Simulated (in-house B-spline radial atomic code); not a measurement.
**Ho¹³⁺: excited configurations in jj coupling**

Aim: the energies of several excited configurations of Ho¹³⁺ above a reference configuration, each from its own self-consistent run.

Program: in-house B-spline radial atomic code version 1. Level of theory: Dirac-Hartree-Fock, average of configuration, Fermi nucleus, basis-set limit. These are calculated values, not measurements, unless marked.

### Step 1. The system

* element: holmium (Z = 67)
* charge: +13
* electrons: 54
* configuration: 1s2 2s2 2p6 3s2 3p6 3d10 4s2 4p6 4d10 4f-6 5s2
* Hamiltonian: Dirac-Coulomb
* nucleus: Fermi, rms radius 5.202 fm

In configurations, a minus sign after the shell means j = l − 1/2 and a plus sign j = l + 1/2; the count of electrons follows.

Settings, as recorded:

```ini
Z = 67
electrons = 54.0
configuration = 1s2 2s2 2p6 3s2 3p6 3d10 4s2 4p6 4d10 4f-6 5s2
hamiltonian = dirac
method = hf
spin_polarised = False
nucleus = fermi
rms_radius = 5.2022
mass_number = 165
atomic_mass = 164.930329116
speed_of_light = 137.035999084
```

This reference run was done before. Its total energy is -12570.098179 hartree, and its levels are (the highest eight at most):

```
orbital  occupation  energy (eV)  <r> (bohr)
  3d5/2           6     -1660.11      0.2089
  4s1/2           2      -722.77      0.5123
  4p1/2           2      -640.47      0.5217
  4p3/2           4      -591.68      0.5485
  4d3/2           4      -458.36      0.5674
  4d5/2           6      -437.55      0.5783
  4f5/2           6      -277.36      0.6191
  5s1/2           2      -274.39       1.081
```

### Step 2. Run with 1s2 2s2 2p6 3s2 3p6 3d10 4s2 4p6 4d-4 4d+5 4f-4 4f+2 5s2 5g-1

The settings differ from step 1 so:

```diff
@@ -2,3 +2,3 @@
 electrons = 54.0
-configuration = 1s2 2s2 2p6 3s2 3p6 3d10 4s2 4p6 4d10 4f-6 5s2
+configuration = 1s2 2s2 2p6 3s2 3p6 3d10 4s2 4p6 4d-4 4d+5 4f-4 4f+2 5s2 5g-1
 hamiltonian = dirac
```

The program writes no log. Results of the run, from its result record (rounded, main fields):

```text
status: converged
scf [iteration, energy, orbital gradient]:
  - [1, -12479.7013066, 2.55]
  - [2, -12539.636963, 1.22]
  - [3, -12556.1186618, 0.352]
  - [4, -12557.6342757, 0.109]
  - [5, -12557.7367815, 0.0476]
  - [6, -12557.765121, 0.00237]
  - [7, -12557.7651741, 0.000362]
  - [8, -12557.7651746, 3.38e-05]
  - [9, -12557.7651746, 9.26e-07]
  - [10, -12557.7651746, 2.85e-08]
energy [hartree]: {"total": -12557.7651746, "kinetic": 13820.1004945, "nuclear": -30440.2347727, "coulomb": 4314.25295757, "exact_exchange": -251.883853947}
breit [hartree]: {"gaunt": 13.57188, "retardation": -1.42895, "frequency_dependence": -0.1994405}
qed [hartree]: {"self_energy": 9.627652, "uehling": -1.625739, "wichmann_kroll": 0.05529929}
recoil [hartree]: 0.02669798
total_with_corrections [hartree]: -12537.7377792
orbitals [hartree, bohr; first row names the columns]:
  - ["name", "occ", "eps", "<r>"]
  - ["1s1/2", 2.0, -2067.3062, 0.020736]
  - ["2s1/2", 2.0, -359.59464, 0.087458]
  - ["2p1/2", 2.0, -341.98801, 0.07299]
  - ["2p3/2", 4.0, -310.39862, 0.080111]
  - ["3s1/2", 2.0, -90.894508, 0.22852]
  - ["3p1/2", 2.0, -83.219028, 0.21871]
  - ["3p3/2", 4.0, -76.443427, 0.23183]
  - ["3d3/2", 4.0, -63.526955, 0.20509]
  - ["3d5/2", 6.0, -61.963075, 0.20922]
  - ["4s1/2", 2.0, -27.270365, 0.50999]
  - ["4p1/2", 2.0, -24.188422, 0.51877]
  - ["4p3/2", 4.0, -22.422308, 0.54514]
  - ["4d3/2", 4.0, -17.391823, 0.56219]
  - ["4d5/2", 5.0, -16.878507, 0.57158]
  - ["4f5/2", 4.0, -10.834329, 0.60441]
  - ["4f7/2", 2.0, -10.661176, 0.61019]
  - ["5s1/2", 2.0, -10.436552, 1.0617]
  - ["5g7/2", 1.0, -4.0374921, 1.8333]
sum_r [bohr^k]: {"-1": 454.3477, "1": 21.51959, "2": 15.7347}
energy_minus_base [hartree]: 12.3330044
energy_minus_base_with_corrections [hartree]: 12.3210259
```

It took 1.5 s on 1 thread, shared host.

energy_minus_base is the energy less that of the reference run.

### Step 3. Configuration 1s2 2s2 2p6 3s2 3p6 3d10 4s2 4p6 4d10 4f+5 5s2 6d-1

The settings differ from step 2 so:

```diff
@@ -2,3 +2,3 @@
 electrons = 54.0
-configuration = 1s2 2s2 2p6 3s2 3p6 3d10 4s2 4p6 4d-4 4d+5 4f-4 4f+2 5s2 5g-1
+configuration = 1s2 2s2 2p6 3s2 3p6 3d10 4s2 4p6 4d10 4f+5 5s2 6d-1
 hamiltonian = dirac
```

Result record:

```text
status: converged
scf [iteration, energy, orbital gradient]:
  - [1, -12489.720209, 2.53]
  - [2, -12548.7353055, 1.21]
  - [3, -12562.5488858, 0.356]
  - [4, -12563.9140735, 0.111]
  - [5, -12564.0172684, 0.048]
  - [6, -12564.042485, 0.00286]
  - [7, -12564.0425326, 0.000355]
  - [8, -12564.042533, 1.98e-05]
  - [9, -12564.042533, 1e-06]
  - [10, -12564.042533, 7.83e-08]
energy [hartree]: {"total": -12564.042533, "kinetic": 13826.0678969, "nuclear": -30452.0227785, "coulomb": 4315.988885, "exact_exchange": -254.076536356}
breit [hartree]: {"gaunt": 13.57582, "retardation": -1.431195, "frequency_dependence": -0.1995226}
qed [hartree]: {"self_energy": 9.62828, "uehling": -1.62565, "wichmann_kroll": 0.05529627}
recoil [hartree]: 0.02670932
total_with_corrections [hartree]: -12544.0127962
orbitals [hartree, bohr; first row names the columns]:
  - ["name", "occ", "eps", "<r>"]
  - ["1s1/2", 2.0, -2067.1245, 0.020736]
  - ["2s1/2", 2.0, -359.46395, 0.08747]
  - ["2p1/2", 2.0, -341.83133, 0.072999]
  - ["2p3/2", 4.0, -310.26927, 0.080127]
  - ["3s1/2", 2.0, -90.91163, 0.2286]
  - ["3p1/2", 2.0, -83.151379, 0.21864]
  - ["3p3/2", 4.0, -76.501167, 0.23204]
  - ["3d3/2", 4.0, -63.383848, 0.20477]
  - ["3d5/2", 6.0, -62.060577, 0.20933]
  - ["4s1/2", 2.0, -27.360336, 0.51016]
  - ["4p1/2", 2.0, -24.084301, 0.51898]
  - ["4p3/2", 4.0, -22.625712, 0.54516]
  - ["4d3/2", 4.0, -17.125548, 0.56353]
  - ["4d5/2", 6.0, -17.113372, 0.57161]
  - ["4f7/2", 5.0, -10.843269, 0.60884]
  - ["5s1/2", 2.0, -10.521538, 1.061]
  - ["6d3/2", 1.0, -4.349937, 2.2485]
sum_r [bohr^k]: {"-1": 454.5236, "1": 21.91804, "2": 17.63515}
energy_minus_base [hartree]: 6.05564596
energy_minus_base_with_corrections [hartree]: 6.04600892
```

Run time: 1.2 s. Hardware: 1 thread, shared host.

### Step 4. Configuration 1s2 2s2 2p6 3s2 3p6 3d10 4s2 4p6 4d-3 4d+6 4f-2 4f+4 5s2 8g-1

The settings differ from step 3 so:

```diff
@@ -2,3 +2,3 @@
 electrons = 54.0
-configuration = 1s2 2s2 2p6 3s2 3p6 3d10 4s2 4p6 4d10 4f+5 5s2 6d-1
+configuration = 1s2 2s2 2p6 3s2 3p6 3d10 4s2 4p6 4d-3 4d+6 4f-2 4f+4 5s2 8g-1
 hamiltonian = dirac
```

Result record:

```text
status: converged
scf [iteration, energy, orbital gradient]:
  - [1, -12476.5231345, 2.57]
  - [2, -12537.7466222, 1.2]
  - [3, -12553.1977191, 0.357]
  - [4, -12554.712875, 0.116]
  - [5, -12554.8166479, 0.0497]
  - [6, -12554.8464975, 0.00263]
  - [7, -12554.8465544, 0.00043]
  - [8, -12554.846555, 3.62e-05]
  - [9, -12554.8465551, 1.58e-06]
  - [10, -12554.8465551, 8.54e-08]
energy [hartree]: {"total": -12554.846555, "kinetic": 13816.4303596, "nuclear": -30413.1995596, "coulomb": 4293.2426017, "exact_exchange": -251.319956778}
breit [hartree]: {"gaunt": 13.55957, "retardation": -1.428938, "frequency_dependence": -0.1996479}
qed [hartree]: {"self_energy": 9.629048, "uehling": -1.62577, "wichmann_kroll": 0.05530033}
recoil [hartree]: 0.02669502
total_with_corrections [hartree]: -12534.8303013
orbitals [hartree, bohr; first row names the columns]:
  - ["name", "occ", "eps", "<r>"]
  - ["1s1/2", 2.0, -2067.7114, 0.020736]
  - ["2s1/2", 2.0, -359.99634, 0.087458]
  - ["2p1/2", 2.0, -342.35843, 0.072985]
  - ["2p3/2", 4.0, -310.81907, 0.080113]
  - ["3s1/2", 2.0, -91.288713, 0.22851]
  - ["3p1/2", 2.0, -83.562531, 0.21859]
  - ["3p3/2", 4.0, -76.865602, 0.23189]
  - ["3d3/2", 4.0, -63.807758, 0.20515]
  - ["3d5/2", 6.0, -62.434679, 0.20907]
  - ["4s1/2", 2.0, -27.651535, 0.50988]
  - ["4p1/2", 2.0, -24.349266, 0.51875]
  - ["4p3/2", 4.0, -22.908234, 0.54478]
  - ["4d3/2", 3.0, -17.586184, 0.56223]
  - ["4d5/2", 6.0, -17.377317, 0.57102]
  - ["4f5/2", 2.0, -11.078272, 0.60511]
  - ["4f7/2", 4.0, -11.135123, 0.60758]
  - ["5s1/2", 2.0, -10.790498, 1.0587]
  - ["8g7/2", 1.0, -1.5763218, 5.9098]
sum_r [bohr^k]: {"-1": 453.9442, "1": 25.59645, "2": 51.69067}
energy_minus_base [hartree]: 15.2516239
energy_minus_base_with_corrections [hartree]: 15.2285038
```

Wall time 1.6 s (1 thread, shared host).

### Step 5. Run with 1s2 2s2 2p6 3s2 3p6 3d10 4s2 4p6 4d10 4f-2 4f+3 5s2 8g-1

The settings differ from step 4 so:

```diff
@@ -2,3 +2,3 @@
 electrons = 54.0
-configuration = 1s2 2s2 2p6 3s2 3p6 3d10 4s2 4p6 4d-3 4d+6 4f-2 4f+4 5s2 8g-1
+configuration = 1s2 2s2 2p6 3s2 3p6 3d10 4s2 4p6 4d10 4f-2 4f+3 5s2 8g-1
 hamiltonian = dirac
```

Result record:

```text
status: converged
scf [iteration, energy, orbital gradient]:
  - [1, -12486.2905898, 2.53]
  - [2, -12545.902303, 1.15]
  - [3, -12559.7559947, 0.345]
  - [4, -12561.1417693, 0.111]
  - [5, -12561.2426104, 0.0462]
  - [6, -12561.2695312, 0.00213]
  - [7, -12561.269573, 0.000408]
  - [8, -12561.2695736, 3.22e-05]
  - [9, -12561.2695736, 1.09e-06]
  - [10, -12561.2695736, 4.38e-08]
energy [hartree]: {"total": -12561.2695736, "kinetic": 13823.4520447, "nuclear": -30431.2413146, "coulomb": 4299.2394888, "exact_exchange": -252.719792542}
breit [hartree]: {"gaunt": 13.57816, "retardation": -1.430945, "frequency_dependence": -0.1995151}
qed [hartree]: {"self_energy": 9.628043, "uehling": -1.625671, "wichmann_kroll": 0.05529697}
recoil [hartree]: 0.0267038
total_with_corrections [hartree]: -12541.2375023
orbitals [hartree, bohr; first row names the columns]:
  - ["name", "occ", "eps", "<r>"]
  - ["1s1/2", 2.0, -2067.4359, 0.020736]
  - ["2s1/2", 2.0, -359.77171, 0.087469]
  - ["2p1/2", 2.0, -342.1391, 0.072999]
  - ["2p3/2", 4.0, -310.57781, 0.080125]
  - ["3s1/2", 2.0, -91.2084, 0.22859]
  - ["3p1/2", 2.0, -83.48842, 0.21872]
  - ["3p3/2", 4.0, -76.775321, 0.23197]
  - ["3d3/2", 4.0, -63.749836, 0.205]
  - ["3d5/2", 6.0, -62.310914, 0.20915]
  - ["4s1/2", 2.0, -27.646582, 0.51006]
  - ["4p1/2", 2.0, -24.455723, 0.51887]
  - ["4p3/2", 4.0, -22.869198, 0.54504]
  - ["4d3/2", 4.0, -17.572955, 0.56284]
  - ["4d5/2", 6.0, -17.288583, 0.57172]
  - ["4f5/2", 2.0, -11.136147, 0.60456]
  - ["4f7/2", 3.0, -11.090426, 0.60868]
  - ["5s1/2", 2.0, -10.780358, 1.0594]
  - ["8g7/2", 1.0, -1.576459, 5.909]
sum_r [bohr^k]: {"-1": 454.2134, "1": 25.56302, "2": 51.62765}
energy_minus_base [hartree]: 8.82860532
energy_minus_base_with_corrections [hartree]: 8.82130285
```

Wall time 1.5 s (1 thread, shared host).

### Step 6. Energies above the reference

| net move | configuration | energy above the reference (eV) | with Breit, QED, recoil (eV) | largest <r> (bohr) |
| --- | --- | --- | --- | --- |
| 6×4f5/2 → 5×4f7/2, 6d3/2 | 1s2 2s2 2p6 3s2 3p6 3d10 4s2 4p6 4d10 4f+5 5s2 6d-1 | 164.78 | 164.52 | 2.25 |
| 4×4f5/2 → 3×4f7/2, 8g7/2 | 1s2 2s2 2p6 3s2 3p6 3d10 4s2 4p6 4d10 4f-2 4f+3 5s2 8g-1 | 240.24 | 240.04 | 5.91 |
| 4d5/2, 2×4f5/2 → 2×4f7/2, 5g7/2 | 1s2 2s2 2p6 3s2 3p6 3d10 4s2 4p6 4d-4 4d+5 4f-4 4f+2 5s2 5g-1 | 335.60 | 335.27 | 1.83 |
| 4d3/2, 4×4f5/2 → 4×4f7/2, 8g7/2 | 1s2 2s2 2p6 3s2 3p6 3d10 4s2 4p6 4d-3 4d+6 4f-2 4f+4 5s2 8g-1 | 415.02 | 414.39 | 5.91 |

At the bottom stands 6×4f5/2 → 5×4f7/2, 6d3/2 (164.78 eV), at the top 4d3/2, 4×4f5/2 → 4×4f7/2, 8g7/2 (415.02 eV). Koopmans' estimate of the ionisation threshold is 274.39 eV; 2 configurations exceed it by over 2 % and could autoionise. These are averages over configurations, without correlation, not spectroscopic levels.
